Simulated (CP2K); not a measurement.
# C3H7NSi (SMILES C#C[SiH2]CN), step by step

Aim: a structure relaxation (singlet C3H7NSi, AM1), then energy and forces (doublet C3H7NSi+, AM1), then a structure relaxation (doublet C3H7NSi+, AM1), then energy and forces (singlet C3H7NSi, AM1) of C3H7NSi. 

Program for the calculation: CP2K 2026.2.

4 further runs of the same task are left out: 1 that didn't finish, 3 set aside as unsound or not needed.

**1. The molecule**

C3H7NSi has 12 atoms, charge 0, and is taken as a singlet. As SMILES, `C#C[SiH2]CN`. Geometry: a rough force-field guess. This is one conformer, not always the lowest. The run starts from this shape.

Bond lengths: C1–C2 1.140 Å, C2–Si3 1.860 Å, Si3–C4 1.918 Å, C4–N5 1.429 Å, C1–H6 1.136 Å, Si3–H7 1.543 Å, Si3–H8 1.451 Å, C4–H9 1.029 Å, C4–H10 1.131 Å, N5–H11 1.042 Å, N5–H12 0.998 Å. Some angles: C1–C2–Si3 178.9°, C2–Si3–C4 113.5°, Si3–C4–N5 113.7°, C2–C1–H6 177.0°, C2–Si3–H7 109.9°, C2–Si3–H8 111.6°, C4–Si3–H7 106.8°, C4–Si3–H8 109.2°, Si3–C4–H9 108.2°, Si3–C4–H10 103.1°.

**2. A structure relaxation at AM1 (run 1)**

Contents of qs.inp:

```
&GLOBAL
  PROJECT qs
  RUN_TYPE GEO_OPT
  PRINT_LEVEL LOW
&END GLOBAL

! ionic moves
&MOTION
  &GEO_OPT
    OPTIMIZER LBFGS
    MAX_ITER 100
    MAX_FORCE 4.5E-04
    RMS_FORCE 3.0E-04
  &END GEO_OPT
  ! extra output
  &PRINT
    &TRAJECTORY
      &EACH
        GEO_OPT 1
      &END EACH
    &END TRAJECTORY
    &FORCES ON
      &EACH
        GEO_OPT 1
      &END EACH
    &END FORCES
    &RESTART OFF
    &END RESTART
    &RESTART_HISTORY OFF
    &END RESTART_HISTORY
  &END PRINT
&END MOTION

&FORCE_EVAL
  METHOD QUICKSTEP
  &DFT
    &QS
      METHOD AM1
      EPS_DEFAULT 1.0E-10
      &SE
        &COULOMB
          CUTOFF [angstrom] 50
          RC_RANGE [angstrom] 0
        &END COULOMB
        &EXCHANGE
          CUTOFF [angstrom] 50
          RC_RANGE [angstrom] 0
        &END EXCHANGE
      &END SE
    &END QS
    &POISSON
      PERIODIC NONE
      POISSON_SOLVER ANALYTIC
    &END POISSON
    ! SCF settings
    &SCF
      SCF_GUESS ATOMIC
      EPS_SCF 1.0E-07
      MAX_SCF 40
      &OT
        MINIMIZER CG
        PRECONDITIONER FULL_SINGLE_INVERSE
      &END OT
      &OUTER_SCF
        EPS_SCF 1.0E-07
        MAX_SCF 10
      &END OUTER_SCF
    &END SCF
    ! extra output
    &PRINT
      &MOMENTS
        PERIODIC F
        REFERENCE COM
        MAX_MOMENT 1
      &END MOMENTS
      &MULLIKEN OFF
      &END MULLIKEN
      &HIRSHFELD OFF
      &END HIRSHFELD
    &END PRINT
  &END DFT
  ! structure
  &SUBSYS
    &CELL
      ABC 12.7 11.9 11.7
      PERIODIC NONE
    &END CELL
    &COORD
      UNIT bohr
      C     -4.1980266     1.6149599     2.8967612
      C     -2.5581223     0.3571582     2.2894032
      Si     0.1103600    -1.7319340     1.3579572
      C      1.5896376    -0.8541562    -1.8317115
      N      2.4148810     1.7136036    -1.9743859
      H     -5.8309389     2.9145246     3.4013181
      H      2.2372468    -1.5726301     3.3455711
      H     -0.6400502    -4.3690468     1.3088243
      H      2.9963497    -2.1397369    -2.2217510
      H     -0.0289128    -1.1119149    -3.2036527
      H      0.9441072     2.9749958    -1.6196843
      H      3.1087884     2.1000526    -3.6842101
    &END COORD
    &TOPOLOGY
      &CENTER_COORDINATES
      &END CENTER_COORDINATES
    &END TOPOLOGY
  &END SUBSYS
&END FORCE_EVAL
```

Launch:

```console
$ OMP_NUM_THREADS=1 cp2k.psmp -i qs.inp > qs.out 2>&1
```

Log:

```text
CP2K| version string:                                       CP2K version 2026.2
[...]
 GLOBAL| Method name                                                        CP2K
[...]
 GLOBAL| Run type                                                        GEO_OPT
[...]
                             - Atoms:                                         12
[...]
                             - Spherical basis functions:                     27
[...]
 Number of electrons:                                                         28
[...]
     1 OT CG       0.80E-01    0.0     0.26808745       -22.3212353978 -2.23E+01
[...]
  *** SCF run converged in    18 steps ***
[...]
 ENERGY| Total FORCE_EVAL ( QS ) energy [hartree]            -28.275856932932079
[...]
 OPT| Step number                                                              1
[...]
 OPT| Total energy [hartree]                                      -28.2943104431
[...]
 OPT| Step number                                                             23
[...]
 OPT| Total energy [hartree]                                      -28.3079511032
[...]
 OPT| Step number                                                             24
[...]
 OPT| Total energy [hartree]                                      -28.3079532527
[...]
 ***                    GEOMETRY OPTIMIZATION COMPLETED                      ***
[...]
    11 OT CG       0.25E+00    0.0     0.00000009       -28.3079532527 -2.28E-12
  *** SCF run converged in    11 steps ***
  Core-core repulsion energy [eV]:                           1857.69585995215812
  Core Hamiltonian energy [eV]:                             -1188.17317332528478
  Two-electron integral energy [eV]:                        -2879.64253755915979
  Electronic energy [eV]:                                   -2627.99444210486445
  Total energy [eV]:                                         -770.29858215270633
  Atomic reference energy [eV]:                               771.27920249644546
  Heat of formation [kcal/mol]:                                22.61364413340334
[...]
 SE_DIPOLE| Moment [Debye]          1.44392698      -0.33984116       0.91052984
 SE_DIPOLE| Derivative [a.u.]       0.00000000       0.00000000       0.00000000
 ENERGY| Total FORCE_EVAL ( QS ) energy [hartree]            -28.307953252701296
[...]
```

Run time: 6.9 s. Hardware: 1 thread of Intel Xeon Platinum 8488C (Sapphire Rapids), shared host; peak memory 0.18 GiB.

Steps, from the record of the run:

| step | energy from the first frame kept (eV) | largest force (eV/Å) |
| --- | --- | --- |
| 1 | 0.0000 | 3.8965 |
| 2 | -0.1005 | 1.9064 |
| 3 | -0.2150 | 1.2438 |
| 4 | -0.2571 | 0.9978 |
| 5 | -0.3185 | 0.6197 |
| 6 | -0.3437 | 0.6654 |
| 7 | -0.3561 | 0.2387 |
| 8 | -0.3600 | 0.1958 |
| 9 | -0.3618 | 0.7870 |
| 10 | -0.3654 | 0.1856 |
| 11 | -0.3662 | 0.1462 |
| 12 | -0.3676 | 0.1214 |
| 13 | -0.3686 | 0.1861 |
| 14 | -0.3693 | 0.0908 |
| 15 | -0.3696 | 0.0515 |
| 16 | -0.3700 | 0.0477 |
| 17 | -0.3701 | 0.2333 |
| 18 | -0.3704 | 0.0961 |
| 19 | -0.3706 | 0.0565 |
| 20 | -0.3707 | 0.0543 |
| 21 | -0.3710 | 0.0643 |
| 22 | -0.3711 | 0.0700 |
| 23 | -0.3712 | 0.0251 |
| 24 | -0.3712 | 0.0230 |
| 25 | -0.3712 | 0.0230 |

After the run. Bond lengths: C1–C2 1.202 Å, C2–Si3 1.711 Å, Si3–C4 1.856 Å, C4–N5 1.435 Å, C1–H6 1.063 Å, Si3–H7 1.462 Å, Si3–H8 1.464 Å, C4–H9 1.126 Å, C4–H10 1.127 Å, N5–H11 1.003 Å, N5–H12 1.003 Å. Some angles: C1–C2–Si3 179.4°, C2–Si3–C4 113.0°, Si3–C4–N5 111.2°, C2–C1–H6 179.9°, C2–Si3–H7 110.0°, C2–Si3–H8 109.2°, C4–Si3–H7 110.7°, C4–Si3–H8 106.1°, Si3–C4–H9 109.0°, Si3–C4–H10 109.8°.

**3. The doublet cation: energy and gradient at AM1 (run 2)**

Contents of calc.inp:

```
&FORCE_EVAL
  METHOD QS
  &DFT
    CHARGE 1
    MULTIPLICITY 2
    LSD T
    &QS
      METHOD AM1
      EPS_DEFAULT 1.0E-10
      &SE
        &COULOMB
          CUTOFF [angstrom] 50
          RC_RANGE [angstrom] 0
        &END COULOMB
        &EXCHANGE
          CUTOFF [angstrom] 50
          RC_RANGE [angstrom] 0
        &END EXCHANGE
      &END SE
    &END QS
    &POISSON
      PERIODIC NONE
      POISSON_SOLVER ANALYTIC
    &END POISSON
    ! self-consistent field
    &SCF
      SCF_GUESS ATOMIC
      EPS_SCF 1.0E-07
      MAX_SCF 80
      ADDED_MOS 4
      &DIAGONALIZATION
        ALGORITHM STANDARD
      &END DIAGONALIZATION
      &MIXING
        METHOD DIRECT_P_MIXING
        ALPHA 0.4
      &END MIXING
    &END SCF
    &PRINT
      &MOMENTS
        PERIODIC F
        REFERENCE COM
        MAX_MOMENT 1
      &END MOMENTS
      &MO ON
        ENERGIES T
        OCCUPATION_NUMBERS T
        NDIGITS 6
        &EACH
          QS_SCF 0
        &END EACH
        ADD_LAST NUMERIC
      &END MO
      &HIRSHFELD OFF
      &END HIRSHFELD
    &END PRINT
  &END DFT
  &SUBSYS
    ! box in angstrom
    &CELL
      ABC 12.7 11.8 11.7
      PERIODIC NONE
    &END CELL
    &COORD
      UNIT bohr
      C      9.2377788    13.5333568    14.0359030
      C     10.9937293    12.2264997    13.4259372
      Si    13.4862081    10.3480666    12.5836655
      C     14.7593468    11.1086190     9.4057546
      N     15.7154235    13.6439832     9.3138365
      H      7.6847886    14.6866718    14.5743842
      H     15.4749200    10.5066883    14.4955751
      H     12.6414306     7.7167363    12.4641138
      H     16.3711869     9.7899416     8.9705866
      H     13.2802034    10.7191029     7.9232777
      H     14.3224837    14.8967073     9.5958252
      H     16.5078556    14.0102537     7.6317081
    &END COORD
    &TOPOLOGY
      &CENTER_COORDINATES
      &END CENTER_COORDINATES
    &END TOPOLOGY
  &END SUBSYS
  &PRINT
    &FORCES ON
    &END FORCES
  &END PRINT
&END FORCE_EVAL

&GLOBAL
  PROJECT calc
  RUN_TYPE ENERGY_FORCE
  PRINT_LEVEL MEDIUM
&END GLOBAL
```

Launch:

```console
$ OMP_NUM_THREADS=1 cp2k.psmp -i calc.inp > calc.out 2>&1
```

Log:

```text
CP2K| version string:                                       CP2K version 2026.2
[...]
 GLOBAL| Method name                                                        CP2K
[...]
 GLOBAL| Run type                                                   ENERGY_FORCE
[...]
                             - Atoms:                                         12
[...]
                             - Spherical basis functions:                     27
[...]
 Number of electrons:                                                         14
[...]
     1 P_Mix/Diag. 0.40E+00    0.0     0.41880520       -20.0289246126 -2.00E+01
[...]
    31 DIIS/Diag.  0.30E-07    0.0     0.00000006       -27.9782244333 -2.06E-13
  *** SCF run converged in    31 steps ***
  Core-core repulsion energy [eV]:                           1857.69584898238077
  Core Hamiltonian energy [eV]:                             -1159.04336735358538
  Two-electron integral energy [eV]:                        -2919.95737261889826
  Electronic energy [eV]:                                   -2619.02205366303497
  Total energy [eV]:                                         -761.32620468065386
  Atomic reference energy [eV]:                               771.27920249644546
  Heat of formation [kcal/mol]:                               229.52160038680060
[...]
 ENERGY| Total FORCE_EVAL ( QS ) energy [hartree]            -27.978224433345780
 FORCES| Atomic forces [hartree/bohr]
 FORCES|   Atom     x               y               z               |f|
 FORCES|      1  5.38975712E-05 -1.11190082E-03  7.63821253E-04   1.35005603E-03
 FORCES|      2  1.38171919E-02 -2.28534092E-03 -1.14375934E-02   1.80819279E-02
 FORCES|      3 -2.23508147E-02 -8.09898263E-03  2.94100077E-02   3.78166761E-02
 FORCES|      4  3.97154930E-02  3.07624591E-02  1.75080254E-02   5.31994383E-02
 FORCES|      5 -6.44005096E-02 -4.47796727E-02 -5.18246299E-02   9.40129618E-02
 FORCES|      6 -3.33201483E-03  1.75011443E-03  1.83830564E-03   4.18862638E-03
 FORCES|      7  2.69070903E-03  1.63067884E-03 -3.85161595E-03   4.97332625E-03
 FORCES|      8  1.66613091E-03 -5.77706423E-04 -2.94737261E-03   3.43463859E-03
 FORCES|      9  2.49246200E-03 -5.26568727E-03 -3.68154669E-03   6.89156116E-03
 FORCES|     10 -7.94670313E-03  5.09810575E-03 -4.48909435E-03   1.04543169E-02
 FORCES|     11  4.14693344E-03  1.53537326E-02  2.23514397E-02   2.74321165E-02
 FORCES|     12  3.34472244E-02  7.52419999E-03  6.36025311E-03   3.48680832E-02
 FORCES| Sum     5.82867088E-16  9.29811783E-16  6.93889390E-16
[...]
```

Wall time 1.3 s (1 thread of Intel Xeon Platinum 8488C (Sapphire Rapids), shared host); peak memory 0.19 GiB.

(Part 1 of 2 ends here.)
